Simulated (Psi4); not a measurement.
# C2H5BN (SMILES B[N]C=C): a chain of runs, part 3 of 3

Psi4 1.11. The steps go on from the part before.

## Step 6: The singlet anion: a geometry optimisation at MP2/def2-SVPD (density fitting, density fitting for correlation) (run 5)

calc.dat

```
memory 1600 MB

molecule molecule1 {
  -1 1
  B     -1.63371548     3.18727822    -0.20794168
  N     -0.92427828     0.71319587    -0.20358586
  C     -0.25817060    -1.58631737    -0.19594003
  C      2.21527869    -2.40879232     0.40626466
  H     -2.45315364     4.10422058     1.70978451
  H     -1.42246866     4.39484345    -2.12792799
  H     -1.65491443    -3.04834367    -0.68540556
  H      2.69147645    -4.40890490     0.38244655
  H      3.65428435    -1.02372700     0.89772573
  units au
  symmetry c1
}

set globals {
  reference       rhf
  geom_maxiter    50
  num_frozen_docc 4
}

e, wfn = opt("mp2/def2-SVPD", return_wfn=True)
```

Run with:

```sh
psi4 -n 1 calc.dat calc.out
```

calc.out:

```text
Psi4 1.11 release

gradient() will perform analytic gradient computation.
    SCF Algorithm Type (re)set to DF.

   => Loading Basis Set <=

    Name: DEF2-SVPD
    Role: ORBITAL
    Keyword: BASIS

         ---------------------------------------------------------
                                   SCF
                              RHF Reference
                        1 Threads,   1525 MiB Core
         ---------------------------------------------------------

  ==> Geometry <==

    Molecular point group: c1
    Full point group: C1

    Geometry (in Bohr), charge = -1, multiplicity = 1:

       Center              X                  Y                   Z               Mass
    ------------   -----------------  -----------------  -----------------  -----------------
         B           -1.511204376938     3.239939705812    -0.162832474347    11.009305360000
         N           -0.801767176938     0.765857355812    -0.158476654347    14.003074004430
         C           -0.135659496938    -1.533655884188    -0.150830824347    12.000000000000
[... 5 lines of this table left out ...]
         H            3.776795453062    -0.971065514188     0.942834935653     1.007825032230

  Running in c1 symmetry.

  Rotational constants: A =      1.27159  B =      0.15439  C =      0.14290 [cm^-1]
  Rotational constants: A =  38121.37047  B =   4628.39260  C =   4284.03657 [MHz]
  Nuclear repulsion =   96.683092007048771

  Charge       = -1
  Multiplicity = 1
  Electrons    = 30
  Nalpha       = 15
  Nbeta        = 15

  ==> Algorithm <==

  SCF Algorithm Type is DF.
  DIIS enabled.
  MOM disabled.
  Fractional occupation disabled.
  Guess Type is SAD.
  Energy threshold   = 1.00e-10
  Density threshold  = 1.00e-10
  Integral threshold = 1.00e-12

  ==> Primary Basis <==

  Basis Set: DEF2-SVPD
    Blend: DEF2-SVPD
    Number of shells: 52
    Number of basis functions: 120
    Number of Cartesian functions: 128
    Spherical Harmonics?: true
    Max angular momentum: 2

   => Loading Basis Set <=

    Name: (DEF2-SVPD AUX)
    Role: JKFIT
    Keyword: DF_BASIS_SCF

  ==> Integral Setup <==

  DFHelper Memory: AOs need 0.046 GiB; user supplied 1.118 GiB.
  SCF_SUBTYPE=INCORE selected. In-core MEM_DF algorithm will be used.
  Using in-core AOs.

  ==> MemDFJK: Density-Fitted J/K Matrices <==

    J tasked:                   Yes
    K tasked:                   Yes
    wK tasked:                   No
    Memory [MiB]:              1144
    Algorithm:                 Core
    Schwarz Cutoff:           1E-12
    Mask sparsity (%):       0.5139
    Fitting Condition:        1E-10

   => Auxiliary Basis Set <=

  Basis Set: (DEF2-SVPD AUX)
    Blend: DEF2-UNIVERSAL-JKFIT
    Number of shells: 130
    Number of basis functions: 392
    Number of Cartesian functions: 460
    Spherical Harmonics?: true
    Max angular momentum: 4

  Minimum eigenvalue in the overlap matrix is 7.1489174872E-05.
  Reciprocal condition number of the overlap matrix is 7.9430737954E-06.
    Using symmetric orthogonalization.

  ==> Pre-Iterations <==

  SCF Guess: Superposition of Atomic Densities via on-the-fly atomic UHF (no occupation information).

   -------------------------
    Irrep   Nso     Nmo
   -------------------------
     A        120     120
   -------------------------
    Total     120     120
   -------------------------

  ==> Iterations <==

                           Total Energy        Delta E     RMS |[F,P]|

   @DF-RHF iter SAD:  -156.54448552817809   -1.56544e+02   0.00000e+00
   @DF-RHF iter   1:  -157.47152319992838   -9.27038e-01   4.27244e-03 DIIS/ADIIS
   @DF-RHF iter   2:  -157.57653042301558   -1.05007e-01   2.81479e-03 DIIS/ADIIS
   @DF-RHF iter   3:  -157.62965907900218   -5.31287e-02   4.49329e-04 DIIS/ADIIS
   @DF-RHF iter   4:  -157.63143415180477   -1.77507e-03   1.76281e-04 DIIS/ADIIS
   @DF-RHF iter   5:  -157.63175546524897   -3.21313e-04   3.29960e-05 DIIS
   @DF-RHF iter   6:  -157.63177719803681   -2.17328e-05   1.45843e-05 DIIS
   @DF-RHF iter   7:  -157.63178219986503   -5.00183e-06   4.73384e-06 DIIS
   @DF-RHF iter   8:  -157.63178277809982   -5.78235e-07   1.78823e-06 DIIS
   @DF-RHF iter   9:  -157.63178283923054   -6.11307e-08   5.45441e-07 DIIS
   @DF-RHF iter  10:  -157.63178284756793   -8.33739e-09   1.57063e-07 DIIS
   @DF-RHF iter  11:  -157.63178284829792   -7.29983e-10   4.93063e-08 DIIS
   @DF-RHF iter  12:  -157.63178284837576   -7.78471e-11   1.36544e-08 DIIS
   @DF-RHF iter  13:  -157.63178284838324   -7.47491e-12   5.56503e-09 DIIS
   @DF-RHF iter  14:  -157.63178284838335   -1.13687e-13   2.19624e-09 DIIS
   @DF-RHF iter  15:  -157.63178284838352   -1.70530e-13   6.47184e-10 DIIS
   @DF-RHF iter  16:  -157.63178284838361   -8.52651e-14   1.69558e-10 DIIS
   @DF-RHF iter  17:  -157.63178284838347    1.42109e-13   6.88899e-11 DIIS
  Energy and wave function converged.

  ==> Post-Iterations <==

    Orbital Energies [Eh]
    ---------------------

    Doubly Occupied:

       1A    -15.311744     2A    -11.091242     3A    -10.988273
       4A     -7.396493     5A     -0.974382     6A     -0.740287
       7A     -0.600225     8A     -0.494320     9A     -0.402930
      10A     -0.374368    11A     -0.344369    12A     -0.326915
      13A     -0.237226    14A     -0.166886    15A     -0.060264

    Virtual:

      16A      0.218322    17A      0.264879    18A      0.270793
      19A      0.308206    20A      0.321131    21A      0.339642
      22A      0.343008    23A      0.364278    24A      0.381447
[... 31 lines of this table left out ...]
     118A      3.737980   119A      3.977026   120A      4.230068

    Final Occupation by Irrep:
[... 5 lines left out ...]
  @DF-RHF Final Energy:  -157.63178284838347
[... 3 lines left out ...]
    Nuclear Repulsion Energy =             96.6830920070487707
    One-Electron Energy =                -409.6098994584795037
    Two-Electron Energy =                 155.2950246030472385
    Total Energy =                       -157.6317828483834660
[... 14 lines left out ...]
 Dipole X            :         -1.7808692            1.4721692           -0.3087000
 Dipole Y            :          1.0448551           -1.4966244           -0.4517693
 Dipole Z            :         -0.3998266            0.2819286           -0.1178980
[... 64 lines left out ...]
  Reference energy  = -157.631782848383466
[... 13 lines left out ...]
   Convergence cutoff =     1E-06
[... 16 lines left out ...]
             Iter  Converged  Remaining    Residual
[... 13 lines left out ...]
    CGRSolver converged.
[... 21 lines left out ...]
	 Reference Energy          =    -157.6317828483834660 [Eh]
	 Singles Energy            =      -0.0000000000000000 [Eh]
	 Same-Spin Energy          =      -0.1386809125195023 [Eh]
	 Opposite-Spin Energy      =      -0.4285952706697401 [Eh]
	 Correlation Energy        =      -0.5672761831892423 [Eh]
	 Total Energy              =    -158.1990590315727161 [Eh]
[... 5 lines left out ...]
	 SCS Same-Spin Energy      =      -0.0462269708398341 [Eh]
	 SCS Opposite-Spin Energy  =      -0.5143143248036881 [Eh]
	 SCS Correlation Energy    =      -0.5605412956435222 [Eh]
	 SCS Total Energy          =    -158.1923241440269976 [Eh]
[... 68 lines left out ...]
                           Total Energy        Delta E     RMS |[F,P]|
[... 1 line left out ...]
   @DF-RHF iter   0:  -157.63593598957010   -1.57636e+02   2.72768e-06
   @DF-RHF iter   1:  -157.63595093392499   -1.49444e-05   4.17980e-07 DIIS
   @DF-RHF iter   2:  -157.63595093529690   -1.37192e-09   2.53283e-07 DIIS
   @DF-RHF iter   3:  -157.63595093577962   -4.82714e-10   6.20755e-08 DIIS
   @DF-RHF iter   4:  -157.63595093583984   -6.02256e-11   2.29251e-08 DIIS
   @DF-RHF iter   5:  -157.63595093584871   -8.86757e-12   7.65631e-09 DIIS
   @DF-RHF iter   6:  -157.63595093585064   -1.93268e-12   3.02877e-09 DIIS
   @DF-RHF iter   7:  -157.63595093585116   -5.11591e-13   8.79077e-10 DIIS
   @DF-RHF iter   8:  -157.63595093585118   -2.84217e-14   3.44080e-10 DIIS
   @DF-RHF iter   9:  -157.63595093585081    3.69482e-13   9.96119e-11 DIIS
  Energy and wave function converged.
[... 22 lines left out ...]
    Final Occupation by Irrep:
[... 5 lines left out ...]
  @DF-RHF Final Energy:  -157.63595093585081
[... 3 lines left out ...]
    Nuclear Repulsion Energy =             95.3447151010462335
    One-Electron Energy =                -406.8821589812133084
    Two-Electron Energy =                 153.9014929443162600
    Total Energy =                       -157.6359509358508149
[... 14 lines left out ...]
 Dipole X            :         -0.7260555            0.8501758            0.1241202
 Dipole Y            :          0.9181864           -1.7583068           -0.8401204
 Dipole Z            :         -0.6822853            0.7208225            0.0385371
[... 18 lines left out ...]
    ------------   -----------------  -----------------  -----------------  -----------------
         B           -1.601852038507     3.269665538430    -0.104871532599    11.009305360000
         N           -0.687006427545     0.901118149183    -0.425324492980    14.003074004430
         C            0.002516309451    -1.484302877539    -0.121388600648    12.000000000000
[... 5 lines of this table left out ...]
         H            3.955037728872    -1.429298240367     0.998688026667     1.007825032230

  Nuclear repulsion =   95.344715101046233
  Reference energy  = -157.635950935850815

  => Iterations <=

             Iter  Converged  Remaining    Residual
  CGR           1          0          1   1.474E-01
  CGR           2          0          1   3.925E-02
  CGR           3          0          1   1.740E-02
  CGR           4          0          1   4.279E-03
  CGR           5          0          1   1.328E-03
  CGR           6          0          1   4.730E-04
  CGR           7          0          1   1.257E-04
  CGR           8          0          1   3.475E-05
  CGR           9          0          1   9.012E-06
  CGR          10          0          1   3.278E-06
  CGR          11          0          1   1.169E-06
  CGR          12          1          0   3.031E-07

    CGRSolver converged.

   => Auxiliary Basis Set <=

  Basis Set: (DEF2-SVPD AUX)
    Blend: DEF2-UNIVERSAL-JKFIT
    Number of shells: 130
    Number of basis functions: 392
    Number of Cartesian functions: 460
    Spherical Harmonics?: true
    Max angular momentum: 4

	-----------------------------------------------------------
	 ==================> DF-MP2 Energies <====================
	-----------------------------------------------------------
	 Reference Energy          =    -157.6359509358508149 [Eh]
	 Singles Energy            =      -0.0000000000000000 [Eh]
	 Same-Spin Energy          =      -0.1382454739555577 [Eh]
	 Opposite-Spin Energy      =      -0.4293944573658560 [Eh]
	 Correlation Energy        =      -0.5676399313214138 [Eh]
	 Total Energy              =    -158.2035908671722382 [Eh]
	-----------------------------------------------------------
	 ================> DF-SCS-MP2 Energies <==================
	-----------------------------------------------------------
	 SCS Same-Spin Scale       =       0.3333333333333333 [-]
	 SCS Opposite-Spin Scale   =       1.2000000000000000 [-]
	 SCS Same-Spin Energy      =      -0.0460818246518526 [Eh]
	 SCS Opposite-Spin Energy  =      -0.5152733488390272 [Eh]
	 SCS Correlation Energy    =      -0.5613551734908797 [Eh]
	 SCS Total Energy          =    -158.1973061093416959 [Eh]
	-----------------------------------------------------------

  -Total Gradient:
     Atom            X                  Y                   Z
    ------   -----------------  -----------------  -----------------
       1        0.022817740003     0.001756197692     0.003534759535
       2       -0.009084301450     0.001251070617     0.006516578103
       3        0.011720710297    -0.002943624990    -0.009452848715
[... 5 lines of this table left out ...]
       9        0.001592737403    -0.000142809350     0.000578014122

	total time  =          3 seconds =       0.05 minutes

    			-----------------------------------------

    			 OPTKING 3.0: for geometry optimizations

    			        with contributions from

    			-----------------------------------------

	                            ===> Fragment 1 <==

	 Z (Atomic Numbers)          Masses                          Geom
	       5.000000            11.009305         -1.60185204  3.26966554 -0.10487153
	       7.000000            14.003074         -0.68700643  0.90111815 -0.42532449
	       6.000000            12.000000          0.00251631 -1.48430288 -0.12138860
[... 5 lines of this table left out ...]
	       1.000000             1.007825          3.95503773 -1.42929824  0.99868803

	 - Coordinate -           - BOHR/RAD -       - ANG/DEG -
	 R(1,2)           =         2.559228           1.354285
	 R(1,5)           =         2.351765           1.244501
	 R(1,6)           =         2.348822           1.242943
[... 23 lines of this table left out ...]
	 D(6,1,3,7)       =        -1.527876         -87.540855

	        --- Internal Coordinate Step in ANG or DEG, aJ/ANG or AJ/DEG ---
	-------------------------------------------------------------------------------
	           Coordinate      Previous         Force          Change          New
	           ----------      --------        ------          ------        ------
	               R(1,2)       1.35429        0.00890        0.00001       1.35429
	               R(1,5)       1.24450       -0.01056       -0.00001       1.24449
	               R(1,6)       1.24294       -0.02347       -0.00003       1.24292
[... 23 lines of this table left out ...]
	           D(6,1,3,7)     -87.54086        0.00007       -0.00573     -87.54658
	-------------------------------------------------------------------------------

	                                 ==> Convergence Check <==

	Measures of convergence in internal coordinates in au.

	Criteria marked as inactive (o), active & met (*), and active & unmet ( ).

	----------------------------------------------------------------------------------------------
	   Step    Total Energy     Delta E     Max Force     RMS Force      Max Disp      RMS Disp
	----------------------------------------------------------------------------------------------
	  Convergence Criteria     1.00e-06 *    3.00e-04 *             o    1.20e-03 *             o
	----------------------------------------------------------------------------------------------
	    50    -158.20359087   -8.19e-06      3.67e-02      1.16e-02 o    1.52e-04 *    7.13e-05 o  ~
	----------------------------------------------------------------------------------------------

Next Geometry in Ang
	Fragment 1 (Ang)

	    B  -0.8477178799   1.7301936061  -0.0555253194
	    N  -0.3635271472   0.4768395045  -0.2251476154
	    C   0.0012672795  -0.7854627764  -0.0642457074
[... 5 lines of this table left out ...]
	    H   2.0928846430  -0.7562928192   0.5284590033

    Structure for next step:
    Molecular point group: c1
    Full point group: C1

    Geometry (in Bohr), charge = -1, multiplicity = 1:

    B           -1.601923690097     3.269610531199    -0.104887840943
    N           -0.686935812800     0.901114540903    -0.425427525063
    C            0.002425745904    -1.484291057451    -0.121366985896
[... 5 lines of this table left out ...]
    H            3.955009722037    -1.429167827341     0.998682590573

PsiException: Could not converge geometry optimization in 50 iterations.

psi4.driver.p4util.exceptions.OptimizationConvergenceError: Could not converge geometry optimization in 50 iterations.

Printing out the relevant lines from the Psithon --> Python processed input file:
    ""","molecule1")
    core.IO.set_default_namespace("molecule1")
    core.set_global_option("REFERENCE", "rhf")
    core.set_global_option("GEOM_MAXITER", 50)
    core.set_global_option("NUM_FROZEN_DOCC", 4)
--> e, wfn = opt("mp2/def2-SVPD", return_wfn=True)

!-------------------------------------------------------------!
!                                                             !
!  Could not converge geometry optimization in 50 iterations. !
!                                                             !
!-------------------------------------------------------------!

    Psi4 run time: 0:03:49.14

[set-up sections that repeat, and orbital energies of the middle runs, are left out above]
```

Wall time 3.8 min (1 thread of Intel Xeon Platinum 8259CL at 2.50GHz (Skylake/Cascade Lake), shared host); peak memory 0.34 GiB.

The iterations ended before the threshold was met.

## Step 7: What came out

What follows sums up all 3 parts.

| quantity | value |
| --- | --- |
| run 1, UMP2/def2-SVPD: total energy at the end | -158.13735 Eh |
| run 1, UMP2/def2-SVPD: HOMO energy (Hartree–Fock orbitals) (highest over α and β) | -10.38 eV |
| run 1, UMP2/def2-SVPD: LUMO energy (Hartree–Fock orbitals) (lowest over α and β) | 1.80 eV |
| run 1, UMP2/def2-SVPD: correlation energy (4 core orbitals frozen) | -495.7 mEh |
| run 1, UMP2/def2-SVPD: ⟨S²⟩ of the reference determinant | 0.946 |
| singlet cation, run 2: total energy | -157.81762 Eh |
| singlet cation, run 2: HOMO energy (Hartree–Fock orbitals) | -17.44 eV |
| singlet cation, run 2: LUMO energy (Hartree–Fock orbitals) | -7.02 eV |
| singlet cation, run 2: HOMO–LUMO gap (Hartree–Fock orbitals) | 10.43 eV |
| singlet cation, run 2: correlation energy (4 core orbitals frozen) | -498.2 mEh |
| singlet cation, run 3: total energy at the end | -157.82157 Eh |
| singlet cation, run 3: correlation energy (4 core orbitals frozen) | -500.4 mEh |
| singlet anion, run 4: total energy | -158.19906 Eh |
| singlet anion, run 4: HOMO energy (Hartree–Fock orbitals) | -1.64 eV |
| singlet anion, run 4: LUMO energy (Hartree–Fock orbitals) | 5.94 eV |
| singlet anion, run 4: HOMO–LUMO gap (to an unbound level, set by the basis) | 7.58 eV |
| singlet anion, run 4: correlation energy (4 core orbitals frozen) | -567.3 mEh |
| singlet anion, run 5 | no result (not converged) |
| adiabatic ionisation energy (to the singlet cation, no zero-point term) | 8.593 eV |

**Reading.** The adiabatic ionisation energy (to the singlet cation, no zero-point term) is 8.59 eV (829 kJ/mol). ⟨S²⟩ (run 1, UMP2/def2-SVPD) is 0.95 where a pure doublet has 0.75: the reference is spin-contaminated. The optimisation (run 1, UMP2/def2-SVPD) took 18 steps and changed the energy by -0.023 eV. The optimisation (singlet cation, run 3) took 31 steps and changed the energy by -0.107 eV. 1 of the 5 runs did not end normally.
